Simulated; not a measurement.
# ThSi2 (I4_1/amd): how the settings move a single-point run

Aim: see which settings change the result for ThSi2 (I4_1/amd), by how much, and at what cost.

Program: an electronic-structure code. Level of theory: reference: DFT PBE, scalar-relativistic, plane waves, PAW. These are calculated values, not measurements.

### Step 1. The system as given

It takes space group I4_1/amd (No. 141, tetragonal). Conventional cell: a = 4.126 Å, b = 4.126 Å, c = 14.346 Å, α = 90.00°, β = 90.00°, γ = 90.00°. Around Th (site symmetry -4m2) lie 12 Si at 3.15 to 3.16 Å. Around Si (site symmetry 2mm) lie 3 Si at 2.38 to 2.40 Å and 6 Th at 3.15 to 3.16 Å.

As a file:

```cif
data_structure
_symmetry_space_group_name_H-M 'I4_1/amd:1'
_symmetry_Int_Tables_number 141
_cell_length_a 4.1260
_cell_length_b 4.1260
_cell_length_c 14.3460
_cell_angle_alpha 90.000
_cell_angle_beta 90.000
_cell_angle_gamma 90.000
_cell_volume 244.22
loop_
_atom_site_label
_atom_site_type_symbol
_atom_site_symmetry_multiplicity
_atom_site_Wyckoff_symbol
_atom_site_fract_x
_atom_site_fract_y
_atom_site_fract_z
_atom_site_occupancy
Th1 Th 4 a 0.00000 0.00000 0.00000 1
Si1 Si 8 e 0.00000 0.00000 0.41650 1
```

### Step 2. Baseline

Input file input.yaml:

```yaml
crystal:
  lattice:
    - [-2.0629985215, 2.0629985215, 7.1729948594]
    - [2.0629985215, -2.0629985215, 7.1729948594]
    - [2.0629985215, 2.0629985215, -7.1729948594]
  atoms:
    - { symbol: Th, position: [0.0, 0.0, 0.0] }
    - { symbol: Th, position: [0.75, 0.25, 0.5] }
    - { symbol: Si, position: [0.4165, 0.4165, 0.0] }
    - { symbol: Si, position: [0.1665, 0.6665, 0.5] }
    - { symbol: Si, position: [0.3335, 0.8335, 0.5] }
    - { symbol: Si, position: [0.5835, 0.5835, 0.0] }
basis:
  ecutwfc: 420
  ecutrho_ratio: 4
kpoints:
  mp_grid: { grid: [8, 8, 8] }
hamiltonian:
  xc: pbe
scf:
  occupations: { method: gaussian, width: 0.05 }
output:
  forces: true
  stress: true
  eigenvalues: true
```

Command:

```console
dft run input.yaml --threads 8 --pin off --max-ram 12288MiB --backend cpu --events-out ev --progress --plain --runs-dir out
```

The main lines of its log:

```text
[...]
Basis set: ecut = 420 eV, 2363 PW (Γ), FFT grids on a1+a3, a2+a3, a3, exchange–correlation on 60×60×108 points (8 copies of the dense FFT grid, shifted against one another)
[...]
k-points: 59 of 512
[...]
SCF iter   1: F=—  HF=-29014.242782 eV  |F-HF|=—  |Δ(HF+E_count)|=         —  Δρ=2.34e-3  dr2=7.07e-3  ethr=1.77e-3  ⟨swp⟩=6.8  Hψ=8229  notcnv=0
preconditioner: auto → Kerker (q_TF=auto, 2.265 Å⁻¹)  [metal: Δε(μ)=0.016 eV  Ē_g=10.013 eV  σ=0.050 eV  W_gap=0.18  n_scr=24 (ndim 8)  ℏωp=20.2 eV  f_vac=0.000  D(μ)=4.72/eV (n_scr^D=34)]
SCF iter   2: F=—  HF=-29014.241722 eV  |F-HF|=—  |Δ(HF+E_count)|=   1.06e-3  Δρ=1.44e-3  dr2=3.10e-3  ethr=1.77e-5  ⟨swp⟩=2.3  Hψ=3017  notcnv=0
[...]
SCF iter   5: F=—  HF=-29014.241305 eV  |F-HF|=—  |Δ(HF+E_count)|=   1.87e-6  Δρ=1.59e-5  dr2=3.67e-7  ethr=2.39e-8  ⟨swp⟩=2.5  Hψ=2327  notcnv=0
SCF iter   6: F=-29014.241305 eV  HF=-29014.241305 eV  |F-HF|=1.14e-8  |Δ(HF+E_count)|=   7.95e-8  Δρ=3.17e-6  dr2=2.19e-8  ethr=2.50e-10  ⟨swp⟩=10.2  Hψ=7402  notcnv=0
[...]
SCF converged after 6 iterations
Free energy (F): -29014.241305 eV
[...]
E sigma→0 (E₀):  -29014.238263 eV
[...]
Fermi energy:    13.291700 eV
[...]
  P = ⅓ Tr σ = 1.1002 GPa (11.002 kbar)
[...]
```

It took 1.9 s on 8 threads of Arm Neoverse V1, shared host; peak memory 0.62 GiB.

### Step 3. Changed: symmetry.detect false, hubbard.sites [{species: Th, l: f, u_eff: 4.0}], hubbard.double_counting fll

Input file input.yaml:

```yaml
crystal:
  lattice:
    - [-2.059459261804, 2.059459261804, 7.197670177258]
    - [2.059459261804, -2.059459261804, 7.197670177258]
    - [2.059459261804, 2.059459261804, -7.197670177258]
  atoms:
    - { symbol: Th, position: [-3.023011151513e-20, -3.023011151513e-20, 8.168637465205e-35] }
    - { symbol: Th, position: [0.75, 0.25, 0.5] }
    - { symbol: Si, position: [0.4168105007822, 0.4168105007822, -7.087556472684e-34] }
    - { symbol: Si, position: [0.1668105007822, 0.6668105007822, 0.5] }
    - { symbol: Si, position: [0.3331894992178, 0.8331894992178, 0.5] }
    - { symbol: Si, position: [0.5831894992178, 0.5831894992178, 5.44825665544e-34] }
  symmetry: { detect: false }
basis:
  ecutwfc: 420
  ecutrho_ratio: 4
kpoints:
  mp_grid: { grid: [8, 8, 8] }
hamiltonian:
  xc: pbe
  hubbard: { sites: [{ species: Th, l: f, u_eff: 4.0 }], double_counting: fll }
scf:
  occupations: { method: gaussian, width: 0.05 }
output:
  forces: true
  stress: true
```

Command:

```console
dft run input.yaml --threads 8 --pin off --max-ram 12288MiB --backend cpu --events-out ev --progress --plain --runs-dir out
```

Log, shortened:

```text
Warning: RAYON_NUM_THREADS=8 ignored (pool sized by the plan → 8); use --threads N
[...]
Th: projections on atomic orbitals take those of the free atom [Xe 4f14 5d10] 5f0 6s2 6p6 6d2 7s2, of charge +0.00 (hamiltonian.pseudopotentials.projection_atoms); the dataset's partial waves leave at most 9.8e-5 of an orbital's norm unspanned inside its sphere
Si: projections on atomic orbitals take those of the free atom [Ne] 3s2 3p2, of charge +0.00 (hamiltonian.pseudopotentials.projection_atoms); the dataset's partial waves leave at most 6.1e-8 of an orbital's norm unspanned inside its sphere
[...]
Pseudopotentials: kind: paw
Pseudopotential: Th, paw, valence charge 12, recommended cutoff 420 eV (normal), Th.paw
Pseudopotential: Si, paw, valence charge 4, recommended cutoff 420 eV (normal), Si.paw
Functional definition: PBE
[...]
Crystal: 6 atoms, lattice volume = 122.112 Å³
Basis set: ecut = 420 eV, 2365 PW (Γ), FFT grids on a1+a3, a2+a3, a3, exchange–correlation on 60×60×108 points (8 copies of the dense FFT grid, shifted against one another)
Bands: 26, of which v1, the nominal top of the filled ones, is band 20 counted from 1 (19 counted from 0)
Symmetry: 1 space group operations
k-points: 260 of 512 (time reversal used)
[...]
SCF iter   1: F=—  HF=-29012.778527 eV  |F-HF|=—  |Δ(HF+E_count)|=         —  Δρ=2.84e-2  dr2=1.56e0  ethr=3.10e-3  ⟨swp⟩=7.6  Hψ=38609  notcnv=0
[...]
SCF iter   7: F=-29012.271020 eV  HF=-29012.271020 eV  |F-HF|=2.99e-9  |Δ(HF+E_count)|=   2.69e-8  Δρ=2.46e-6  dr2=1.17e-8  ethr=2.50e-10  ⟨swp⟩=14.0  Hψ=40261  notcnv=0
[...]
SCF converged after 7 iterations
Free energy (F): -29012.271020 eV
[...]
E sigma→0 (E₀):  -29012.267656 eV
Entropy (-TS):   -0.006727 eV (-1.121 meV/atom)
Fermi energy:    13.635727 eV
[...]
--- Forces (eV/Å), atoms counted from 1 ---
  atom   1  Th     0.00000003    -0.00000002    -0.00000141
  atom   2  Th    -0.00000004     0.00000005     0.00000134
  atom   3  Si    -0.00000004    -0.00000000    -0.05364644
  atom   4  Si     0.00000002    -0.00000007    -0.05364657
  atom   5  Si     0.00000004    -0.00000004     0.05364748
  atom   6  Si    -0.00000001     0.00000005     0.05364556
[...]
--- Stress (GPa, compression-positive) ---
        3.772325      -0.000000       0.000000
       -0.000000       3.772321      -0.000000
        0.000000      -0.000000       3.701242
  P = ⅓ Tr σ = 3.7486 GPa (37.486 kbar)
Occupation matrices written to <dir>
```

Wall time 17 s (8 threads of Arm Neoverse V1, shared host); peak memory 1.7 GiB.

Changing the use of symmetry, Hubbard U and cell moves the energy by +328.4 meV/atom, and the pressure goes from 1.1 to 3.7 GPa and the largest force goes from 0.02 to 0.05 eV/Å. The U term adds an energy of its own, so the shift says nothing about which run is better.

### Step 4. Changed: mp_grid.grid [10, 10, 10], lower_state_search off

Input file input.yaml:

```yaml
crystal:
  lattice:
    - [-2.059459261804, 2.059459261804, 7.197670177258]
    - [2.059459261804, -2.059459261804, 7.197670177258]
    - [2.059459261804, 2.059459261804, -7.197670177258]
  atoms:
    - { symbol: Th, position: [-3.023011151513e-20, -3.023011151513e-20, 8.168637465205e-35] }
    - { symbol: Th, position: [0.75, 0.25, 0.5] }
    - { symbol: Si, position: [0.4168105007822, 0.4168105007822, -7.087556472684e-34] }
    - { symbol: Si, position: [0.1668105007822, 0.6668105007822, 0.5] }
    - { symbol: Si, position: [0.3331894992178, 0.8331894992178, 0.5] }
    - { symbol: Si, position: [0.5831894992178, 0.5831894992178, 5.44825665544e-34] }
basis:
  ecutwfc: 420
  ecutrho_ratio: 4
kpoints:
  mp_grid: { grid: [10, 10, 10] }
hamiltonian:
  xc: pbe
scf:
  occupations: { method: gaussian, width: 0.05 }
  lower_state_search: "off"
output:
  forces: true
  stress: true
```

Command:

```console
dft run input.yaml --threads 8 --pin off --max-ram 12288MiB --backend cpu --events-out ev --progress --plain --runs-dir out
```

Log, shortened:

```text
Warning: RAYON_NUM_THREADS=8 ignored (pool sized by the plan → 8); use --threads N
[...]
[... 4 set-up lines as earlier in the session ...]
[...]
Crystal: 6 atoms, lattice volume = 122.112 Å³
Basis set: ecut = 420 eV, 2365 PW (Γ), FFT grids on a1+a3, a2+a3, a3, exchange–correlation on 60×60×108 points (8 copies of the dense FFT grid, shifted against one another)
Bands: 26, of which v1, the nominal top of the filled ones, is band 20 counted from 1 (19 counted from 0)
Symmetry: 16 space group operations
Space group: I41/amd (ITA 141), of the structure as read, at distance tolerance 5.0e-5 Å
k-points: 102 of 1000
[...]
SCF iter   1: F=—  HF=-29014.234011 eV  |F-HF|=—  |Δ(HF+E_count)|=         —  Δρ=2.26e-3  dr2=5.93e-3  ethr=1.77e-3  ⟨swp⟩=6.8  Hψ=14161  notcnv=0
[...]
SCF iter   6: F=-29014.232976 eV  HF=-29014.232976 eV  |F-HF|=1.89e-8  |Δ(HF+E_count)|=   6.48e-8  Δρ=3.59e-6  dr2=3.14e-8  ethr=2.50e-10  ⟨swp⟩=4.9  Hψ=9885  notcnv=0
[...]
SCF converged after 6 iterations
Free energy (F): -29014.232976 eV
[...]
E sigma→0 (E₀):  -29014.230004 eV
Entropy (-TS):   -0.005942 eV (-0.990 meV/atom)
Fermi energy:    13.293893 eV
[...]
--- Forces (eV/Å), atoms counted from 1 ---
  atom   1  Th    -0.00000000     0.00000000     0.00000000
  atom   2  Th     0.00000000    -0.00000000     0.00000000
  atom   3  Si     0.00000000     0.00000000    -0.02259191
  atom   4  Si    -0.00000000     0.00000000    -0.02259191
  atom   5  Si     0.00000000     0.00000000     0.02259191
  atom   6  Si     0.00000000     0.00000000     0.02259191
[...]
--- Stress (GPa, compression-positive) ---
        1.125441       0.000000       0.000000
        0.000000       1.125441       0.000000
        0.000000       0.000000       1.231705
  P = ⅓ Tr σ = 1.1609 GPa (11.609 kbar)
```

Wall time 2.9 s (8 threads of Arm Neoverse V1, shared host); peak memory 0.7 GiB.

Changing the k-point mesh, search for lower states and cell moves the energy by +1.4 meV/atom.

### Step 5. Variant: mixing.algorithm broyden, mixing.beta 0.3, mixing.ndim 8, accuracy high

Input file input.yaml:

```yaml
crystal:
  lattice:
    - [-2.059459261804, 2.059459261804, 7.197670177258]
    - [2.059459261804, -2.059459261804, 7.197670177258]
    - [2.059459261804, 2.059459261804, -7.197670177258]
  atoms:
    - { symbol: Th, position: [-3.023011151513e-20, -3.023011151513e-20, 8.168637465205e-35] }
    - { symbol: Th, position: [0.75, 0.25, 0.5] }
    - { symbol: Si, position: [0.4168105007822, 0.4168105007822, -7.087556472684e-34] }
    - { symbol: Si, position: [0.1668105007822, 0.6668105007822, 0.5] }
    - { symbol: Si, position: [0.3331894992178, 0.8331894992178, 0.5] }
    - { symbol: Si, position: [0.5831894992178, 0.5831894992178, 5.44825665544e-34] }
basis:
  ecutwfc: 420
  ecutrho_ratio: 4
kpoints:
  mp_grid: { grid: [8, 8, 8] }
hamiltonian:
  xc: pbe
scf:
  occupations: { method: gaussian, width: 0.05 }
  mixing: { algorithm: broyden, beta: 0.3, ndim: 8 }
output:
  forces: true
  stress: true
accuracy: high
```

Command:

```console
dft run input.yaml --threads 8 --pin off --max-ram 12288MiB --backend cpu --events-out ev --progress --plain --runs-dir out
```

Log, shortened:

```text
Warning: RAYON_NUM_THREADS=8 ignored (pool sized by the plan → 8); use --threads N
[...]
[... 4 set-up lines as earlier in the session ...]
[...]
Crystal: 6 atoms, lattice volume = 122.112 Å³
Basis set: ecut = 420 eV, 2365 PW (Γ), FFT grids on a1+a3, a2+a3, a3, exchange–correlation on 64×64×120 points (8 copies of the dense FFT grid, shifted against one another)
Bands: 26, of which v1, the nominal top of the filled ones, is band 20 counted from 1 (19 counted from 0)
[... 2 set-up lines as earlier in the session ...]
k-points: 59 of 512
[...]
SCF converged after 11 iterations
Stability not checked: this state was not tested for a lower state beside it, because the mixer in use, unlike msr1, does not test its closes by its own steps (another_mixer; see scf.mixing.algorithm and scf.lower_state_search)
Free energy (F): -29014.241520 eV
[...]
E sigma→0 (E₀):  -29014.239004 eV
Entropy (-TS):   -0.005033 eV (-0.839 meV/atom)
Fermi energy:    13.296819 eV
[...]
--- Forces (eV/Å), atoms counted from 1 ---
  atom   1  Th     0.00000000     0.00000000     0.00000000
  atom   2  Th     0.00000000    -0.00000000     0.00000000
  atom   3  Si     0.00000000     0.00000000    -0.00374401
  atom   4  Si    -0.00000000    -0.00000000    -0.00374401
  atom   5  Si     0.00000000    -0.00000000     0.00374401
  atom   6  Si    -0.00000000    -0.00000000     0.00374401
[...]
--- Stress (GPa, compression-positive) ---
        1.137798       0.000000       0.000000
        0.000000       1.137798       0.000000
       -0.000000      -0.000000       1.062393
  P = ⅓ Tr σ = 1.1127 GPa (11.127 kbar)
```

Wall time 2.8 s (8 threads of Arm Neoverse V1, shared host); peak memory 0.63 GiB.

Changing the mixing, accuracy level and cell leaves the energy as it was (0.0 meV/atom).

### Step 6. Comparison

```tsv
run	ending	energy change	pressure (GPa)	gap (eV)	force (eV/Å)	cycles	time
reference	converged	0	1.1	0.00	0.02	6	1.9 s
1: symmetry.detect false, hubbard.sites [{species: Th, l: f, u_eff: 4.0}], hubbard.double_counting fll	converged	+328.4 meV/atom (U changed: no physical gain or loss) (other cell)	3.7	0.00	0.05	7	17 s
2: mp_grid.grid [10, 10, 10], lower_state_search off	converged	+1.4 meV/atom (other cell)	1.2	0.00	0.02	6	2.9 s
3: mixing.algorithm broyden, mixing.beta 0.3, mixing.ndim 8, accuracy high	converged	0.0 meV/atom (other cell)	1.1	0.00	0.00	11	2.8 s
```

Residual by cycle in the longest SCF loop of each run; runs are numbered as in the table. The quantity is the density residual dr2, in eV.

```tsv
cycle	reference	run 1	run 2	run 3
1	0.00707	1.56	0.00593	0.008
2	0.0031	0.511	0.00264	0.00497
3	8.9e-5	0.00473	8.4e-5	3.0e-4
4	9.6e-6	1.8e-4	1.1e-5	6.8e-5
5	3.7e-7	4.5e-6	3.8e-7	5.2e-6
6	2.2e-8	2.4e-7	3.1e-8	6.4e-7
7	-	1.2e-8	-	1.3e-7
8	-	-	-	1.2e-9
9	-	-	-	6.8e-10
10	-	-	-	3.9e-11
11	-	-	-	1.4e-11
```

**Reading.** A changed U is a change of model: its shifts are not errors of convergence. Of the variants the dearest is «symmetry.detect false, hubbard.sites [{species: Th, l: f, u_eff: 4.0}], hubbard.double_counting fll» (17 s), the cheapest «mixing.algorithm broyden, mixing.beta 0.3, mixing.ndim 8, accuracy high» (2.8 s), on a shared host.
